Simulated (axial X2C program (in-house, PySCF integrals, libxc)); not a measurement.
**SeCu: EOM-IP-CCSD levels**

Aim: EOM-IP-CCSD levels of SeCu, with spin–orbit coupling in the Hamiltonian from the start.

Program: an in-house X2C program for linear molecules on PySCF integrals. Level of theory: two-component X2C with atomic mean-field terms, Se dyall-acv3z, Cu dyall-acv3z. These are calculated values, not measurements.

### 1 Set-up

task.json reads:

```json
{
 "zs": [
  34,
  29
 ],
 "q": 0,
 "bas": [
  "dyall-acv3z",
  "dyall-acv3z"
 ],
 "r0": 2.22,
 "eom": "ip",
 "rq": -1,
 "thr": -2.0,
 "nmax": 95,
 "grid": [
  1,
  0.96,
  1.045,
  0.92,
  1.09,
  1.15
 ]
}
```

Keys: zs atomic numbers; q charge; bas basis sets; r0 starting distance in Å; eom kind of EOM run; thr threshold in hartree for freezing inner shells (an s shell follows its p shell); nmax most natural virtual spinors; grid distances as factors.

On the command line:

```console
$ python soeom.py task.json out
```

Nuclei are Gaussian, cores are contracted, and the Gaunt term is on.

### 2 EOM-IP-CCSD at 2.160 Å

Reference: the closed shell SeCu⁻; 18 electrons correlated, 84 virtual spinors; roots sought by Ω: 1/2: 4, 3/2: 3, 5/2: 1.

Output:

```text
two-component X2C + atomic mean field  HF
basis functions 239  fitting functions 1303  grid points 5801
iter        total energy     max residual
   1      -4074.357812780     5.09e+00
   2      -4080.003554515     6.76e-02
   3      -4079.950413434     1.08e-01
   4      -4080.099147287     8.10e-03
   5      -4080.101176642     2.96e-03
   6      -4080.101403933     8.11e-04
   7      -4080.101442283     5.50e-04
   8      -4080.101462700     3.00e-04
   9      -4080.101470837     1.64e-04
  10      -4080.101473430     3.84e-05
  11      -4080.101473594     9.83e-06
  12      -4080.101473608     4.39e-06
  13      -4080.101473611     2.94e-06
  14      -4080.101473612     1.99e-06
converged
one-electron -6182.28520215  Coulomb 2015.62209536  exact exchange -153.59395711  xc functional 0.00000000  nuclear repulsion 241.55959721  atomic mean-field constant -1.40400691
correlated 18  virtual 326  natural virtual 84  E(MP2) -0.749040343  MP2 remainder -0.104636041
iter   CCSD correlation   residual
   1     -0.536018597   2.99e-01
   2     -0.575194745   1.98e-01
   3     -0.580375981   4.46e-02
   4     -0.580826157   2.33e-02
   5     -0.580904346   1.21e-02
   6     -0.581204469   7.68e-03
   7     -0.581213110   4.29e-03
   8     -0.581111565   2.11e-03
   9     -0.581248990   1.01e-03
  10     -0.581201630   4.54e-04
  11     -0.581208208   2.24e-04
  12     -0.581212087   9.92e-05
  13     -0.581207886   5.41e-05
  14     -0.581208222   3.65e-05
  15     -0.581208163   2.73e-05
  16     -0.581207750   1.83e-05
  17     -0.581207783   9.00e-06
  18     -0.581207994   3.99e-06
  19     -0.581207890   1.98e-06
  20     -0.581207922   9.95e-07
  21     -0.581207932   4.06e-07
(T) -0.027325913  T1 0.0487  D1 0.1247  max T2 0.074
EOM-IP-CCSD roots
2*Omega      energy/Eh   energy/eV  one-particle weight
    1       0.07162403      1.9490      0.929
    1       0.11953333      3.2527      0.937
    1       0.19476431      5.2998      0.892
    1       0.20258729      5.5127      0.895
    3       0.06442310      1.7530      0.931
    3       0.18863858      5.1331      0.898
    3       0.19823665      5.3943      0.896
    5       0.18259558      4.9687      0.899
```

T1 in the output is the amplitude norm over the root of the electron number; divide by √2 for the Lee–Taylor value.

| Ω | vertical IE (eV) | above lowest (cm⁻¹) | spinor | weight |
| --- | --- | --- | --- | --- |
| 3/2 | 1.753 | 0 | 78% Se pπ, 12% Cu pπ, 10% Cu dπ | 0.93 |
| 1/2 | 1.949 | 1580 | 78% Se pπ, 11% Cu pπ, 10% Cu dπ | 0.93 |
| 1/2 | 3.253 | 12100 | 62% Se pσ, 22% Cu sσ, 11% Cu dσ | 0.94 |
| 5/2 | 4.969 | 25940 | 100% Cu dδ | 0.90 |
| 3/2 | 5.133 | 27260 | 82% Cu dδ, 16% Cu dπ | 0.90 |
| 1/2 | 5.300 | 28610 | 62% Cu dσ, 21% Cu dπ, 12% Se pσ | 0.89 |
| 3/2 | 5.394 | 29370 | 78% Cu dπ, 17% Cu dδ | 0.90 |
| 1/2 | 5.513 | 30320 | 73% Cu dπ, 20% Cu dσ | 0.89 |

It took 19 s on 1 thread of Arm Neoverse V1, shared host; peak memory 1.1 GiB.

### 3 EOM-IP-CCSD at 2.074 Å

| Ω | vertical IE (eV) | above lowest (cm⁻¹) | spinor | weight |
| --- | --- | --- | --- | --- |
| 3/2 | 1.779 | 0 | 75% Se pπ, 13% Cu pπ, 11% Cu dπ | 0.93 |
| 1/2 | 1.973 | 1570 | 75% Se pπ, 12% Cu pπ, 11% Cu dπ | 0.93 |
| 1/2 | 3.256 | 11920 | 60% Se pσ, 22% Cu sσ, 13% Cu dσ | 0.94 |
| 5/2 | 4.963 | 25690 | 100% Cu dδ | 0.90 |
| 3/2 | 5.144 | 27140 | 91% Cu dδ, 8% Cu dπ | 0.90 |
| 1/2 | 5.420 | 29370 | 61% Cu dσ, 18% Cu dπ, 14% Se pσ | 0.89 |
| 3/2 | 5.496 | 29980 | 86% Cu dπ, 9% Cu dδ | 0.90 |
| 1/2 | 5.626 | 31030 | 74% Cu dπ, 17% Cu dσ | 0.89 |

Wall time 20 s (1 thread of Arm Neoverse V1, shared host); peak memory 1.1 GiB.

### 4 EOM-IP-CCSD at 2.257 Å

| Ω | vertical IE (eV) | above lowest (cm⁻¹) | spinor | weight |
| --- | --- | --- | --- | --- |
| 3/2 | 1.729 | 0 | 81% Se pπ, 10% Cu pπ, 8% Cu dπ | 0.93 |
| 1/2 | 1.926 | 1590 | 81% Se pπ, 9% Cu pπ, 8% Cu dπ | 0.93 |
| 1/2 | 3.237 | 12160 | 63% Se pσ, 23% Cu sσ, 8% Cu dσ | 0.94 |
| 5/2 | 5.000 | 26380 | 100% Cu dδ | 0.90 |
| 3/2 | 5.137 | 27490 | 65% Cu dδ, 33% Cu dπ | 0.90 |
| 1/2 | 5.217 | 28130 | 64% Cu dσ, 22% Cu dπ, 9% Se pσ | 0.89 |
| 3/2 | 5.347 | 29180 | 63% Cu dπ, 35% Cu dδ | 0.90 |
| 1/2 | 5.442 | 29940 | 73% Cu dπ, 22% Cu dσ | 0.89 |

Wall time 20 s (1 thread of Arm Neoverse V1, shared host); peak memory 1.1 GiB.

### 5 EOM-IP-CCSD at 1.987 Å

| Ω | vertical IE (eV) | above lowest (cm⁻¹) | spinor | weight |
| --- | --- | --- | --- | --- |
| 3/2 | 1.807 | 0 | 72% Se pπ, 14% Cu pπ, 12% Cu dπ | 0.93 |
| 1/2 | 2.000 | 1560 | 72% Se pπ, 13% Cu pπ, 13% Cu dπ | 0.93 |
| 1/2 | 3.252 | 11650 | 58% Se pσ, 22% Cu sσ, 15% Cu dσ | 0.94 |
| 5/2 | 4.989 | 25660 | 100% Cu dδ | 0.90 |
| 3/2 | 5.179 | 27190 | 95% Cu dδ | 0.90 |
| 1/2 | 5.589 | 30500 | 62% Cu dσ, 16% Se pσ, 14% Cu dπ | 0.89 |
| 3/2 | 5.665 | 31120 | 88% Cu dπ, 6% Se pπ | 0.90 |
| 1/2 | 5.799 | 32190 | 77% Cu dπ, 13% Cu dσ | 0.89 |

Wall time 20 s (1 thread of Arm Neoverse V1, shared host); peak memory 1.1 GiB.

### 6 EOM-IP-CCSD at 2.354 Å

| Ω | vertical IE (eV) | above lowest (cm⁻¹) | spinor | weight |
| --- | --- | --- | --- | --- |
| 3/2 | 1.712 | 0 | 83% Se pπ, 9% Cu pπ, 7% Cu dπ | 0.93 |
| 1/2 | 1.909 | 1590 | 83% Se pπ, 8% Cu pπ, 7% Cu dπ | 0.92 |
| 1/2 | 3.210 | 12080 | 65% Se pσ, 24% Cu sσ, 6% Cu dσ | 0.93 |
| 5/2 | 5.048 | 26900 | 100% Cu dδ | 0.90 |
| 3/2 | 5.150 | 27730 | 52% Cu dπ, 47% Cu dδ | 0.90 |
| 1/2 | 5.178 | 27950 | 66% Cu dσ, 23% Cu dπ, 7% Se pσ | 0.89 |
| 3/2 | 5.350 | 29340 | 53% Cu dδ, 45% Cu dπ | 0.89 |
| 1/2 | 5.413 | 29850 | 73% Cu dπ, 23% Cu dσ | 0.89 |

Run time: 21 s. Hardware: 1 thread of Arm Neoverse V1, shared host; peak memory 1.1 GiB.

### 7 EOM-IP-CCSD at 2.484 Å

| Ω | vertical IE (eV) | above lowest (cm⁻¹) | spinor | weight |
| --- | --- | --- | --- | --- |
| 3/2 | 1.704 | 0 | 86% Se pπ, 7% Cu pπ, 6% Cu dπ | 0.92 |
| 1/2 | 1.900 | 1580 | 86% Se pπ, 7% Cu pπ, 6% Cu dπ | 0.92 |
| 1/2 | 3.162 | 11750 | 66% Se pσ, 25% Cu sσ | 0.93 |
| 5/2 | 5.122 | 27570 | 100% Cu dδ | 0.89 |
| 1/2 | 5.172 | 27970 | 68% Cu dσ, 25% Cu dπ | 0.89 |
| 3/2 | 5.179 | 28020 | 68% Cu dπ, 30% Cu dδ | 0.89 |
| 3/2 | 5.397 | 29780 | 70% Cu dδ, 29% Cu dπ | 0.89 |
| 1/2 | 5.418 | 29960 | 72% Cu dπ, 25% Cu dσ | 0.89 |

Run time: 22 s. Hardware: 1 thread of Arm Neoverse V1, shared host; peak memory 1.1 GiB.

### 8 Curves of the states

Energies in eV from the lowest point of the lowest state; states are followed by energy order within each Ω.

| R (Å) | (1)Ω=3/2 | (1)Ω=1/2 | (2)Ω=1/2 | (1)Ω=5/2 | (2)Ω=3/2 | (3)Ω=1/2 | (3)Ω=3/2 | (4)Ω=1/2 |
| --- | --- | --- | --- | --- | --- | --- | --- | --- |
| 1.987 | 0.3209 | 0.5138 | 1.7653 | 3.5022 | 3.6925 | 4.1028 | 4.1790 | 4.3125 |
| 2.074 | 0.0882 | 0.2828 | 1.5656 | 3.2730 | 3.4532 | 3.7291 | 3.8054 | 3.9351 |
| 2.160 | 0.0000 | 0.1959 | 1.4996 | 3.2156 | 3.3801 | 3.5468 | 3.6413 | 3.7596 |
| 2.257 | 0.0180 | 0.2149 | 1.5261 | 3.2890 | 3.4263 | 3.5056 | 3.6356 | 3.7304 |
| 2.354 | 0.1181 | 0.3152 | 1.6157 | 3.4538 | 3.5562 | 3.5834 | 3.7562 | 3.8191 |
| 2.484 | 0.3300 | 0.5261 | 1.7874 | 3.7481 | 3.8046 | 3.7978 | 4.0225 | 4.0441 |

Constants where the minimum is well bracketed (masses 79.917 and 62.930 u):

| state | Te (cm⁻¹) | Re (Å) | ωe (cm⁻¹) |
| --- | --- | --- | --- |
| (1)Ω=3/2 | 0 | 2.190 | 298.4 |
| (1)Ω=1/2 | 1580 | 2.189 | 298.2 |
| (2)Ω=1/2 | 12130 | 2.178 | 281.0 |
| (1)Ω=5/2 | 25980 | 2.153 | 352 |
| (2)Ω=3/2 | 27300 | 2.169 | 325 |
| (3)Ω=1/2 | 28300 | 2.236 | 324 |
| (3)Ω=3/2 | 29230 | 2.210 | 356 |
| (4)Ω=1/2 | 30080 | 2.227 | 331 |

### 9 What came out

| quantity | value |
| --- | --- |
| lowest root at 2.160 Å | Ω = 3/2, 1.753 eV |
| next root led by one particle | Ω = 1/2, about 1580 cm⁻¹ higher |
| T1 of the reference | 0.034 |
| lowest state, Re and ωe | 2.190 Å, 298.4 cm⁻¹ |

What this shows: Removing an electron from the reference determinant of SeCu⁻ costs 1.75 eV and empties a spinor of 78% Se pπ, 12% Cu pπ, 10% Cu dπ. Errors of 0.1 to 0.3 eV are usual at this size, and roots led by higher excitations are left out, so the list is incomplete, and low states of that kind can be missing. T1 or the largest double amplitude of the reference is raised, which lowers the reliability. The bond is 0.022 Å longer than in the closed-shell reference at CCSD (2.168 Å).
